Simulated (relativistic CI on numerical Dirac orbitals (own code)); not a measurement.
# Rf LVI (Rf⁵⁵⁺): levels and lines

The task is the spectrum of Rf⁵⁵⁺: levels, purity of their labels, lifetimes and lines; further runs change one setting each.

Method: Dirac-Coulomb-Breit CI, KLI orbitals optimised for each configuration, model QED (radiative potential, 1s self-energy scaled to tabulated hydrogen-like ionisation energies). Code: relativistic CI on numerical Dirac orbitals (own code) version 3.

### 1 The system

```
ion                       : Rf⁵⁵⁺ (Rf LVI)
nuclear charge            : 104
electrons                 : 49
isotope                   : A = 267
first configuration typed : [Kr] 4d10 4f3
```

The outer shells:

first configuration typed
```
[Kr] core
4d [↑↓][↑↓][↑↓][↑↓][↑↓]
4f [↑ ][↑ ][↑ ][  ][  ][  ][  ]
```

### 2 CI with the chosen configurations

Settings, as recorded:

```ini
atom Rf  Z=104  charge=55  electrons=49
nucleus A=267  rms_radius_fm=5.9532
hamiltonian dirac-coulomb  breit=on  qed=on  c_scale=1
orbitals kli  potential=per-configuration
slater_scale 1
correlation none
mixing on
configurations
  [Kr] 4d10 4f3
  [Kr] 4d9 4f4
  [Ar] 3d10 4s2 4p5 4d10 4f4
  [Kr] 4d10 4f2 5s
  [Kr] 4d10 4f2 5p
  [Ar] 3d10 4s2 4p4 4d10 4f5
  [Kr] 4d10 4f 5s2
  [Ar] 3d10 4s 4p6 4d10 4f4
  [Kr] 4d9 4f3 5s
  [Kr] 4d10 4f 5s 5p
  [Kr] 4d10 4f2 5d
  [Kr] 4d9 4f2 5s2
  [Kr] 4d10 4f 5p2
  [Kr] 4d10 4f 5s 5d
  [Kr] 4d9 4f3 5p
  [Kr] 4d10 4f2 5f
  [Ar] 3d10 4p6 4d10 4f5
  [Kr] 4d10 4f2 5g
  [Kr] 4d10 4f 5p 5d
  [Kr] 4d10 4f2 6s
  [Ar] 3d10 4s2 4p5 4d10 4f3 5s
  [Ar] 3d10 4s2 4p5 4d10 4f2 5s2
  [Kr] 4d10 4f 5d2
  [Kr] 4d10 4f2 6p
  [Kr] 4d10 4f2 6d
  [Kr] 4d10 4f2 6g
  [Ar] 3d10 4s 4p6 4d10 4f2 5s2
  [Kr] 4d10 4f2 7s
  [Ar] 3d10 4p6 4d10 4f4 5s
end
```

Results of the run (chosen fields of its result record, rounded):

```text
{
  "status": "converged",
  "levels [i, E_cm, J2, conf, term, w_term, jj, w_jj, g, tau_s, A_per_gI_MHz, B_per_Q_MHz]": [
    [0, 0, 9, "4s2 4p6 4d10 4f3", "4I*", 0.5733, "4f5/2^3", 0.9826, 0.8146, "-", 2.155e+04, 2103],
    [1, 76086.465, 3, "4s2 4p6 4d10 4f3", "2D*", 0.4413, "4f5/2^3", 0.9817, 0.8036, "-", 2.16e+04, -1159],
    [2, 124837.87, 5, "4s2 4p6 4d10 4f3", "4G*", 0.4018, "4f5/2^3", 0.9714, 0.8057, 0.01674, 2.157e+04, 1426],
    [3, 219917.38, 11, "4s2 4p6 4d10 4f3", "4I*", 0.8573, "4f5/2^2 4f7/2", 0.9915, 0.975, 3.268e-06, 1.659e+04, 6574],
    [4, 258449.14, 9, "4s2 4p6 4d10 4f3", "2G*", 0.3512, "4f5/2^2 4f7/2", 0.9798, 0.988, 5.386e-06, 1.675e+04, -6379],
    [5, 285208.61, 13, "4s2 4p6 4d10 4f3", "2K*", 0.5739, "4f5/2^2 4f7/2", 0.9573, 0.9947, 0.0002704, 1.65e+04, 2.258e+04],
    [6, 288231.72, 5, "4s2 4p6 4d10 4f3", "4F*", 0.6351, "4f5/2^2 4f7/2", 0.9905, 0.9943, 5.997e-06, 1.562e+04, -1.348e+04],
    [7, 291290.57, 3, "4s2 4p6 4d10 4f3", "4S*", 0.3529, "4f5/2^2 4f7/2", 0.989, 1.252, 6.384e-06, 8783, -7913],
    [8, 291322.01, 7, "4s2 4p6 4d10 4f3", "2G*", 0.5411, "4f5/2^2 4f7/2", 0.9925, 0.9836, 2.056e-05, 1.674e+04, -1.528e+04],
    [9, 319782.01, 15, "4s2 4p6 4d10 4f3", "2L*", 0.4869, "4f5/2^2 4f7/2", 0.9647, 1.011, 0.00321, 1.633e+04, 3.836e+04],
    [10, 326825.51, 7, "4s2 4p6 4d10 4f3", "4G*", 0.5815, "4f5/2^2 4f7/2", 0.9742, 1.061, 4.897e-06, 1.355e+04, 6544],
    [11, 348781.91, 5, "4s2 4p6 4d10 4f3", "4D*", 0.3816, "4f5/2^2 4f7/2", 0.9817, 1.081, 5.088e-06, 1.39e+04, 1.511e+04],
    [12, 348872.48, 1, "4s2 4p6 4d10 4f3", "4D*", 0.644, "4f5/2^2 4f7/2", 0.9936, 0.225, 6.99e-06, 4.453e+04, "-"],
    [13, 349885.94, 3, "4s2 4p6 4d10 4f3", "4D*", 0.4247, "4f5/2^2 4f7/2", 0.9729, 1.037, 1.419e-05, 1.563e+04, 5216],
    [14, 350896.06, 11, "4s2 4p6 4d10 4f3", "2I*", 0.4413, "4f5/2^2 4f7/2", 0.9828, 1.031, 9.054e-05, 1.517e+04, 1.472e+04],
    [15, 379396.01, 9, "4s2 4p6 4d10 4f3", "2H*", 0.3829, "4f5/2^2 4f7/2", 0.9167, 1.057, 0.0001251, 1.432e+04, 1.656e+04],
    [16, 469932.94, 13, "4s2 4p6 4d10 4f3", "4I*", 0.6929, "4f5/2 4f7/2^2", 0.9647, 1.049, 2.054e-06, 1.37e+04, 1.465e+04],
    [17, 492105.21, 7, "4s2 4p6 4d10 4f3", "4D*", 0.4102, "4f5/2^2 4f7/2", 0.7902, 1.211, 1.417e-05, 1.023e+04, 3.242e+04],
    [18, 509414.9, 9, "4s2 4p6 4d10 4f3", "2H*", 0.4099, "4f5/2 4f7/2^2", 0.9845, 1.068, 2.456e-06, 1.411e+04, -9878],
    [19, 518503.26, 15, "4s2 4p6 4d10 4f3", "4I*", 0.4865, "4f5/2 4f7/2^2", 0.9172, 1.072, 4.537e-06, 1.362e+04, 2.721e+04],
    [20, 520632.85, 11, "4s2 4p6 4d10 4f3", "2H*", 0.6633, "4f5/2 4f7/2^2", 0.9669, 1.092, 4.317e-06, 1.24e+04, 2091],
    [21, 524116.55, 7, "4s2 4p6 4d10 4f3", "4F*", 0.4458, "4f5/2 4f7/2^2", 0.9425, 1.072, 2.897e-06, 1.332e+04, -1.279e+04],
    [22, 534462.49, 3, "4s2 4p6 4d10 4f3", "4S*", 0.4044, "4f5/2 4f7/2^2", 0.9852, 1.286, 2.664e-06, 5347, -2497],
    [23, 556871.21, 5, "4s2 4p6 4d10 4f3", "2D*", 0.6733, "4f5/2 4f7/2^2", 0.9847, 1.166, 4.208e-06, 1.052e+04, -1.61e+04],
    [24, 559271.34, 9, "4s2 4p6 4d10 4f3", "4G*", 0.4787, "4f5/2 4f7/2^2", 0.9602, 1.1, 2.873e-06, 1.175e+04, 9957],
    [25, 576613.92, 11, "4s2 4p6 4d10 4f3", "2I*", 0.3785, "4f5/2 4f7/2^2", 0.9787, 1.081, 5.019e-06, 1.383e+04, 4694],
    [26, 576857.41, 1, "4s2 4p6 4d10 4f3", "2P*", 0.6443, "4f5/2 4f7/2^2", 0.9937, 0.4191, 4.308e-06, 3.538e+04, "-"],
    [27, 581956.87, 13, "4s2 4p6 4d10 4f3", "2I*", 0.8499, "4f5/2 4f7/2^2", 0.9922, 1.047, 7.442e-06, 1.458e+04, 1.946e+04],
    [28, 590338.52, 17, "4s2 4p6 4d10 4f3", "2L*", 0.9994, "4f5/2 4f7/2^2", 0.9994, 1.05, 8.127e-06, 1.424e+04, 5.117e+04],
    [29, 599050.7, 3, "4s2 4p6 4d10 4f3", "2D*", 0.4554, "4f5/2 4f7/2^2", 0.9828, 0.9971, 2.326e-06, 1.604e+04, 1.293e+04],
    [30, 612260.27, 5, "4s2 4p6 4d10 4f3", "2F*", 0.4776, "4f5/2 4f7/2^2", 0.9881, 0.971, 1.896e-06, 1.787e+04, -964],
    [31, 634365.35, 7, "4s2 4p6 4d10 4f3", "4D*", 0.3437, "4f5/2 4f7/2^2", 0.8463, 1.169, 3.815e-06, 7631, 3.546e+04],
    [32, 657297.02, 9, "4s2 4p6 4d10 4f3", "2G*", 0.7348, "4f5/2 4f7/2^2", 0.9274, 1.066, 6.041e-06, 1.459e+04, 9037],
    [33, 683458, 7, "4s2 4p6 4d10 4f3", "2F*", 0.4808, "4f5/2 4f7/2^2", 0.9346, 1.048, 5.63e-06, 1.581e+04, 9979],
    [34, 737665.34, 15, "4s2 4p6 4d10 4f3", "2K*", 0.487, "4f7/2^3", 0.9507, 1.098, 2.028e-06, 1.163e+04, 2.267e+04],
    "... 365 more rows left out ..."
  ],
  "lines, the strongest and those to the lowest levels [upper, lower, type, S_au, A_per_s, branching]": [
    [3, 0, "M1", 12.8, 3.06e+05, 1],
    [4, 0, "M1", 3.975, 1.851e+05, 0.9971],
    [6, 1, "M1", 3.551, 1.524e+05, 0.914],
    [6, 2, "M1", 0.7299, 1.431e+04, 0.08584],
    [7, 1, "M1", 2.199, 1.478e+05, 0.9436],
    [7, 2, "M1", 0.2841, 8836, 0.0564],
    [8, 0, "M1", 0.5355, 4.464e+04, 0.9178],
    [8, 2, "M1", 0.224, 3484, 0.07163],
    [10, 0, "M1", 0.04446, 5233, 0.02563],
    [10, 2, "M1", 7.153, 1.988e+05, 0.9733],
    [11, 1, "M1", 0.8855, 8.072e+04, 0.4107],
    [11, 2, "M1", 2.273, 1.148e+05, 0.584],
    [12, 1, "M1", 0.5176, 1.417e+05, 0.9904],
    [13, 2, "M1", 0.8548, 6.57e+04, 0.9324],
    [14, 0, "M1", 0.08617, 8369, 0.7577],
    [15, 0, "M1", 0.02484, 3660, 0.458],
    [17, 2, "M1", 0.1223, 2.043e+04, 0.2895],
    [228, 0, "E1", 0.4681, 3.382e+12, 0.9942]
  ],
  "n_levels_all": 9933,
  "total_energy [Ha]": -36437.206947,
  "configurations [conf, odd, states, E_av_cm, breit_Ha, qed_Ha, corr_Ha]": [
    ["4s2 4p6 4d10 4f3", 1, 364, 503436, 58.2, 42.72, "-"],
    ["4s2 4p6 4d9 4f4", 0, 10010, 3.97545e+06, 58.11, 42.72, "-"],
    ["4s2 4p5 4d10 4f4", 1, 6006, 8.52525e+06, 57.97, 42.68, "-"],
    ["4s2 4p6 4d10 4f2 5s", 0, 182, 5.35541e+06, 58.27, 42.81, "-"],
    ["4s2 4p6 4d10 4f2 5p", 1, 546, 7.31794e+06, 58.28, 42.75, "-"],
    ["4s2 4p4 4d10 4f5", 1, 30030, 1.65595e+07, 57.74, 42.64, "-"],
    ["4s2 4p6 4d10 4f 5s2", 1, 14, 1.03584e+07, 58.34, 42.9, "-"],
    ["4s 4p6 4d10 4f4", 0, 2002, 1.31397e+07, 57.98, 42.52, "-"],
    ["4s2 4p6 4d9 4f3 5s", 1, 7280, 8.7883e+06, 58.18, 42.81, "-"],
    ["4s2 4p6 4d10 4f 5s 5p", 0, 168, 1.22835e+07, 58.35, 42.84, "-"],
    ["4s2 4p6 4d10 4f2 5d", 0, 910, 9.28546e+06, 58.22, 42.73, "-"],
    ["4s2 4p6 4d9 4f2 5s2", 0, 910, 1.37514e+07, 58.25, 42.89, "-"],
    ["4s2 4p6 4d10 4f 5p2", 1, 210, 1.42862e+07, 58.36, 42.77, "-"],
    ["4s2 4p6 4d10 4f 5s 5d", 1, 280, 1.42808e+07, 58.29, 42.82, "-"],
    "... 15 more rows left out ..."
  ],
  "radial 4s2 4p6 4d10 4f3 [Ha, bohr]": {"<r^-3>(4f)": 162.92, "<r^1>(4f)": 0.24975, "<r^2>(4f)": 0.070639, "<r^4>(4f)": 0.0078082, "<r^6>(4f)": 0.0012466, "F2(4f,4f)": 1.9503, "F4(4f,4f)": 1.2818, "F6(4f,4f)": 0.94099, "zeta(4f)": 0.31318},
  "radial 4s2 4p6 4d9 4f4 [Ha, bohr]": {"<r^-3>(4d)": 711.73, "<r^1>(4d)": 0.27114, "<r^2>(4d)": 0.084269, "<r^4>(4d)": 0.010433, "zeta(4d)": 1.4458, "<r^-3>(4f)": 162.5, "<r^1>(4f)": 0.25004, "<r^2>(4f)": 0.070805, "<r^4>(4f)": 0.007846, "<r^6>(4f)": 0.0012558, "F2(4f,4f)": 1.9477, "F4(4f,4f)": 1.28, "F6(4f,4f)": 0.93963, "F2(4d,4f)": 1.6908, "F4(4d,4f)": 1.0954, "G1(4d,4f)": 1.6659, "G3(4d,4f)": 1.1679, "G5(4d,4f)": 0.86395, "zeta(4f)": 0.31135},
  "ionisation_energy [eV]": 3236.43
}
```

Run time: 17 s. Hardware: 1 thread, shared host.

The same levels in spectroscopic notation (° marks odd parity):

```tsv
level	energy (cm⁻¹)	LS purity (%)	jj purity (%)	radiative lifetime (s)
4f3 [4f5/2^3] J=9/2°	0.0	57	98	-
4f3 [4f5/2^3] J=3/2°	76086	44	98	-
4f3 [4f5/2^3] J=5/2°	124838	40	97	0.017
4f3 4I°11/2	219917	86	99	3.3e-06
4f3 [4f5/2^2 4f7/2] J=9/2°	258449	35	98	5.4e-06
4f3 [4f5/2^2 4f7/2] J=13/2°	285209	57	96	0.00027
4f3 [4f5/2^2 4f7/2] J=5/2°	288232	64	99	6e-06
4f3 [4f5/2^2 4f7/2] J=3/2°	291291	35	99	6.4e-06
4f3 [4f5/2^2 4f7/2] J=7/2°	291322	54	99	2.1e-05
4f3 [4f5/2^2 4f7/2] J=15/2°	319782	49	96	0.0032
4f3 [4f5/2^2 4f7/2] J=7/2° (ii)	326826	58	97	4.9e-06
4f3 [4f5/2^2 4f7/2] J=5/2° (ii)	348782	38	98	5.1e-06
4f3 [4f5/2^2 4f7/2] J=1/2°	348872	64	99	7e-06
4f3 [4f5/2^2 4f7/2] J=3/2° (ii)	349886	42	97	1.4e-05
```

Where the configurations lie:

```tsv
configuration	levels among the lowest 60	parity	lowest (eV)	highest (eV)
4f3	41	odd	0.00	115.37
4d9 4f4	19	even	360.03	391.21
```

Strongest E1 lines among the lowest 400 of 9933 levels, by gA:

```tsv
upper	lower	wavelength (nm)	A (1/s)
4d9 4f4 [4d5/2^5 4f5/2^3 4f7/2] J=11/2 (xii)	4f3 [4f5/2^3] J=9/2°	2.859	3.38e+12
4d9 4f4 [4d5/2^5 4f5/2^2 4f7/2^2] J=17/2 (xiii)	4f3 [4f5/2^2 4f7/2] J=15/2°	2.943	1.49e+12
4d9 4f4 [4d5/2^5 4f5/2^2 4f7/2^2] J=15/2 (xviii)	4f3 [4f5/2^2 4f7/2] J=13/2°	2.908	1.11e+12
4d9 4f4 [4d5/2^5 4f5/2^2 4f7/2^2] J=15/2 (xviii)	4f3 [4f5/2^2 4f7/2] J=15/2°	2.937	1.02e+12
4d9 4f4 [4d5/2^5 4f5/2^3 4f7/2] J=7/2 (xvii)	4f3 [4f5/2^3] J=5/2°	2.878	2.02e+12
4d9 4f4 [4d5/2^5 4f5/2^3 4f7/2] J=9/2 (xiii)	4f3 [4f5/2^3] J=9/2°	2.928	1.13e+12
4d9 4f4 [4d5/2^5 4f5/2^2 4f7/2^2] J=11/2 (xxv)	4f3 [4f5/2^2 4f7/2] J=9/2°	2.892	9.17e+11
4d9 4f4 [4d5/2^5 4f5/2^2 4f7/2^2] J=13/2 (xxiii)	4f3 4I°11/2	2.865	7.85e+11
4d9 4f4 [4d5/2^5 4f5/2^2 4f7/2^2] J=13/2 (xvi)	4f3 4I°11/2	2.973	7.47e+11
4d9 4f4 [4d5/2^5 4f5/2^2 4f7/2^2] J=13/2 (xxiii)	4f3 [4f5/2^2 4f7/2] J=13/2°	2.920	6.88e+11
```

(Continued in part 2 of 2.)
